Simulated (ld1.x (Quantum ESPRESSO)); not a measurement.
**Pseudopotential generation for tungsten: PAW, LDA (PW92)**

Task: generate the file, and judge it by its errors in other configurations, its logarithmic derivatives, its ghosts and its cutoff.

Program: ld1.x (Quantum ESPRESSO) 7.5. Reference atom: LDA (PW92), scalar-relativistic, spherical and spin-unpolarised. All values are calculated.

### Step 1. The design

The settings as typed:

```
element                 : tungsten (W, Z = 74)
type                    : PAW
frozen core             : [Kr] 4d10 4f14
valence charge          : 14
reference configuration : 5s2 5p6 5d4 6s1 6p0 (charge +1)
partial waves           : 5s (bound): rcut 1.40, rcutus 1.75 bohr; 6s (bound): rcut 1.40, rcutus 1.75 bohr; 5p (bound): rcut 1.65, rcutus 1.90 bohr; 6p (bound, empty): rcut 1.65, rcutus 1.90 bohr; 5d (bound): rcut 1.70, rcutus 2.10 bohr; 5d channel at -0.3 Ry: rcut 1.70, rcutus 2.10 bohr
local potential         : all-electron potential smoothed inside 1.90 bohr (lloc = -1)
core correction         : Bessel-smoothed model core, default radius (core density twice the valence density)
augmentation charge     : BESSEL, radius 1.40 bohr
```

An earlier all-electron run gives the scale for the radii.

All-electron outer shells of the reference configuration (LDA (PW92), scalar-relativistic, ld1.x):

```
shell  level (eV)  outermost node (bohr)  outermost maximum (bohr)
   4d     -245.83                   0.22                      0.45
   5s      -86.87                   0.53                      0.96
   5p      -50.97                   0.57                      1.09
   4f      -41.03                      –                      0.43
   6s      -12.48                   1.28                      2.54
   5d      -11.99                   0.63                      1.49
   6p       -6.99                   1.52                      3.31
```

### Step 2. Generation

File W.in:

```
 &input
   title='W', zed=74., rel=1, dft='PW', iswitch=3,
   config='[Xe] 4f14 5d4 6s1 6p0',
   nld=3, rlderiv=2.30, eminld=-8.0, emaxld=5.0, deld=0.04
 /
 &inputp
   pseudotype=3, lpaw=.true., tm=.true., lloc=-1, rcloc=1.90,
   nlcc=.true., new_core_ps=.true.,
   which_augfun='BESSEL', rmatch_augfun=1.40,
   file_pseudopw='W.UPF', file_wfcaegen='ae.wfc', file_wfcncgen='nc.wfc', file_beta='beta', file_chi='chi', file_wfcusgen='us.wfc'
 /
6
5S  1  0   2.00   0.00  1.40  1.75  0.0
6S  2  0   1.00   0.00  1.40  1.75  0.0
5P  2  1   6.00   0.00  1.65  1.90  0.0
6P  3  1   0.00   0.00  1.65  1.90  0.0
5D  3  2   4.00   0.00  1.70  2.10  0.0
5D  3  2   0.00  -0.30  1.70  2.10  0.0
 &test
   configts(1)='5s2 5p6 5d4 6s1 6p0'
 /
```

Started as:

```console
$ ld1.x < W.in > W.out
```

What the program wrote to W.out (without the banner and most projector matrices):

```text
     Program LD1 v.7.5
     --------------------------- All-electron run ----------------------------

     W
     scalar relativistic calculation

     atomic number is 74.00
     dft =PW   lsd =0 sic =0 latt =0  beta=0.20 tr2=1.0E-14
     Exchange-correlation= PW
                           (   1   4   0   0   0   0   0)
     mesh =1273 r(mesh) =  99.08072 a.u. xmin = -7.00 dx = 0.01250
     1 Ry =  13.60569312 eV, c = 137.03599908

     n l     nl                  e(Ry)          e(Ha)          e(eV)
     1 0     1S 1( 2.00)     -5104.2840     -2552.1420    -69447.3224
     2 0     2S 1( 2.00)      -881.5347      -440.7673    -11993.8900
     2 1     2P 1( 6.00)      -771.2798      -385.6399    -10493.7969
     3 0     3S 1( 2.00)      -203.4145      -101.7073     -2767.5955
     3 1     3P 1( 6.00)      -170.7706       -85.3853     -2323.4522
     4 0     4S 1( 2.00)       -42.3559       -21.1780      -576.2817
     4 1     4P 1( 6.00)       -31.6438       -15.8219      -430.5362
     3 2     3D 1(10.00)      -133.1663       -66.5831     -1811.8192
     5 0     5S 1( 2.00)        -6.3847        -3.1924       -86.8683
     5 1     5P 1( 6.00)        -3.7460        -1.8730       -50.9670
     4 2     4D 1(10.00)       -18.0679        -9.0339      -245.8262
     4 3     4F 1(14.00)        -3.0158        -1.5079       -41.0320
     5 2     5D 1( 4.00)        -0.8816        -0.4408       -11.9953
     6 0     6S 1( 1.00)        -0.9171        -0.4586       -12.4783
     6 1     6P 1( 0.00)        -0.5139        -0.2569        -6.9919

     final scf error:  9.9E-15 reached in  26 iterations

     Etot =  -32265.518907 Ry,  -16132.759454 Ha, -438994.748703 eV

     Ekin =   35549.828743 Ry,   17774.914372 Ha,  483680.060453 eV
     Encl =  -79760.098177 Ry,  -39880.049088 Ha,-1085191.419253 eV
     Eh   =   12570.917600 Ry,    6285.458800 Ha,  171036.047143 eV
     Exc  =    -626.167073 Ry,    -313.083537 Ha,   -8519.437045 eV

     normalization and overlap integrals

     s(1S/1S) =  1.000000  <r> =   0.0184  <r2> =    0.0005  r(max) =   0.0115
     s(2S/2S) =  1.000000  <r> =   0.0776  <r2> =    0.0071  r(max) =   0.0661
     s(2P/2P) =  1.000000  <r> =   0.0695  <r2> =    0.0059  r(max) =   0.0541
     s(3S/3S) =  1.000000  <r> =   0.2012  <r2> =    0.0463  r(max) =   0.1865
     s(3P/3P) =  1.000000  <r> =   0.2014  <r2> =    0.0470  r(max) =   0.1842
     s(4S/4S) =  1.000000  <r> =   0.4498  <r2> =    0.2284  r(max) =   0.4204
     s(4P/4P) =  1.000000  <r> =   0.4783  <r2> =    0.2603  r(max) =   0.4419
     s(3D/3D) =  1.000000  <r> =   0.1824  <r2> =    0.0390  r(max) =   0.1490
     s(5S/5S) =  1.000000  <r> =   1.0664  <r2> =    1.2786  r(max) =   0.9593
     s(5P/5P) =  1.000000  <r> =   1.2488  <r2> =    1.7700  r(max) =   1.0870
     s(4D/4D) =  1.000000  <r> =   0.5116  <r2> =    0.3034  r(max) =   0.4531
     s(4F/4F) =  1.000000  <r> =   0.6077  <r2> =    0.4644  r(max) =   0.4257
     s(5D/5D) =  1.000000  <r> =   1.9648  <r2> =    4.6077  r(max) =   1.4858
     s(6S/6S) =  1.000000  <r> =   2.9406  <r2> =    9.7443  r(max) =   2.5432
     s(6P/6P) =  1.000000  <r> =   3.8556  <r2> =   16.8210  r(max) =   3.3066

     ------------------------ End of All-electron run ------------------------

     --------------------- Generating PAW atomic setup --------------------

      Generating local potential from pseudized AE potential:
      Matching radius rcloc =   1.9000

      Local pseudo, rcloc= 1.908 Estimated cut-off energy=     6.66 Ry

      Computing core charge for nlcc:

       r > 0.86 : true rho core
      Core charge pseudized with two Bessel functions
      Integrated core pseudo-charge :  28.19
      Wfc-us  5S rcutus= 1.770  Estimated cut-off energy=    17.82 Ry
      Wfc-us  6S rcutus= 1.770  Estimated cut-off energy=    36.10 Ry
      Wfc-us  5P rcutus= 1.908  Estimated cut-off energy=    23.37 Ry
      Wfc-us  6P rcutus= 1.908  Estimated cut-off energy=    42.97 Ry
      Wfc-us  5D rcutus= 2.108  Estimated cut-off energy=    25.85 Ry
      Wfc-us  5D rcutus= 2.108  Estimated cut-off energy=    28.31 Ry

     Required augmentation: BESSEL   radius:    1.400000
     Suggested rho cutoff for augmentation:  49.71 Ry

     Estimated PAW energy = -739.904925 Ryd

     The PAW screened D coefficients
     4.80260     3.45490     0.00000     0.00000     0.00000     0.00000
     3.45490     1.70491     0.00000     0.00000     0.00000     0.00000
     0.00000     0.00000    -0.42122     0.53394     0.00000     0.00000
     0.00000     0.00000     0.53394     0.12666     0.00000     0.00000
     0.00000     0.00000     0.00000     0.00000    -0.22609    -0.14566
     0.00000     0.00000     0.00000     0.00000    -0.14566    -0.09049

     The PAW descreened D coefficients (US)
    -0.86143    -0.90476     0.00000     0.00000     0.00000     0.00000
    -0.90476    -1.12851     0.00000     0.00000     0.00000     0.00000
     0.00000     0.00000     0.13838    -0.95305     0.00000     0.00000
     0.00000     0.00000    -0.95305    -1.13075     0.00000     0.00000
     0.00000     0.00000     0.00000     0.00000     0.59208     0.46471
     0.00000     0.00000     0.00000     0.00000     0.46471     0.36051

     ------------------- End of pseudopotential generation -------------------

     [... the all-electron block is printed once more ...]


     Computing logarithmic derivative in   2.28692
     Computing logarithmic derivative in   2.28692
     Computing the partial wave expansion
     R is outside the sphere for l=    0 j= 0.00
     R is outside the sphere for l=    0 j= 0.00
     R is outside the sphere for l=    1 j= 0.00
     R is outside the sphere for l=    1 j= 0.00
     R is outside the sphere for l=    2 j= 0.00
     R is outside the sphere for l=    2 j= 0.00

     ---------------------- Testing the pseudopotential ----------------------

     W
     scalar relativistic calculation

     atomic number is 74.00   valence charge is 14.00
     dft = SLA  PW   NOGX NOGC   lsd =0 sic =0 latt =0  beta=0.20 tr2=1.0E-14
     mesh =1273 r(mesh) =  99.08072 xmin = -7.00 dx = 0.01250

     n l     nl             e AE (Ry)        e PS (Ry)    De AE-PS (Ry)
     1 0     5S   1( 2.00)       -6.38470       -6.38466       -0.00004
     2 1     5P   1( 6.00)       -3.74601       -3.74597       -0.00003
     3 2     5D   1( 4.00)       -0.88164       -0.88163       -0.00002
     2 0     6S   1( 1.00)       -0.91714       -0.91713       -0.00001
     3 1     6P   1( 0.00)       -0.51389       -0.51389       -0.00000

     eps = 2.9E-16  iter =  8

     Etot =  -32265.518907 Ry,  -16132.759454 Ha, -438994.748703 eV
     Etotps =  -739.904938 Ry,    -369.952469 Ha,  -10066.919532 eV

     Ekin =     257.459636 Ry,     128.729818 Ha,    3502.916794 eV
     Encl =    -471.357700 Ry,    -235.678850 Ha,   -6413.148220 eV
     Ehrt =     100.160408 Ry,      50.080204 Ha,    1362.751780 eV
     Ecxc =    -626.167282 Ry,    -313.083641 Ha,   -8519.439886 eV
     (Ecc =    -102.053211 Ry,     -51.026605 Ha,   -1388.504666 eV)

     ---------------------- End of pseudopotential test ----------------------
```

Run time: 2.5 s. Hardware: 1 thread of Neoverse-V2, shared host. (Generation and the later configuration tests together.)

Partial waves on a coarse radial grid (AE all-electron, PS pseudo):

| r (bohr) | 5d AE | 5d PS | 5s AE | 5s PS |
| --- | --- | --- | --- | --- |
| 0.105 | 0.2206 | 0.0011 | 0.1996 | 0.2773 |
| 0.210 | 0.0043 | 0.0086 | 0.1332 | 0.5406 |
| 0.315 | -0.2804 | 0.0280 | -0.5560 | 0.7768 |
| 0.420 | -0.3280 | 0.0632 | -0.5177 | 0.9749 |
| 0.525 | -0.2007 | 0.1157 | -0.0335 | 1.1270 |
| 0.630 | -0.0047 | 0.1846 | 0.4892 | 1.2285 |
| 0.735 | 0.1952 | 0.2669 | 0.8710 | 1.2782 |
| 0.840 | 0.3694 | 0.3574 | 1.0818 | 1.2788 |
| 0.945 | 0.5082 | 0.4500 | 1.1520 | 1.2358 |
| 1.050 | 0.6116 | 0.5380 | 1.1253 | 1.1575 |
| 1.155 | 0.6837 | 0.6156 | 1.0406 | 1.0535 |
| 1.260 | 0.7297 | 0.6779 | 0.9270 | 0.9340 |
| 1.365 | 0.7549 | 0.7221 | 0.8041 | 0.8089 |
| 1.470 | 0.7640 | 0.7475 | 0.6837 | 0.6867 |
| 1.575 | 0.7607 | 0.7553 | 0.5727 | 0.5739 |
| 1.680 | 0.7482 | 0.7485 | 0.4741 | 0.4743 |
| 1.785 | 0.7290 | 0.7308 | 0.3889 | 0.3889 |
| 1.890 | 0.7051 | 0.7063 | 0.3165 | 0.3165 |
| 1.995 | 0.6780 | 0.6782 | 0.2561 | 0.2561 |
| 2.100 | 0.6488 | 0.6488 | 0.2061 | 0.2061 |
| 2.205 | 0.6183 | 0.6183 | 0.1652 | 0.1652 |
| 2.310 | 0.5874 | 0.5874 | 0.1319 | 0.1319 |
| 2.415 | 0.5564 | 0.5564 | 0.1050 | 0.1050 |
| 2.520 | 0.5257 | 0.5257 | 0.0834 | 0.0834 |
| 2.625 | 0.4957 | 0.4957 | 0.0661 | 0.0661 |
| 2.730 | 0.4666 | 0.4666 | 0.0522 | 0.0522 |

[end of part 1 of 2]
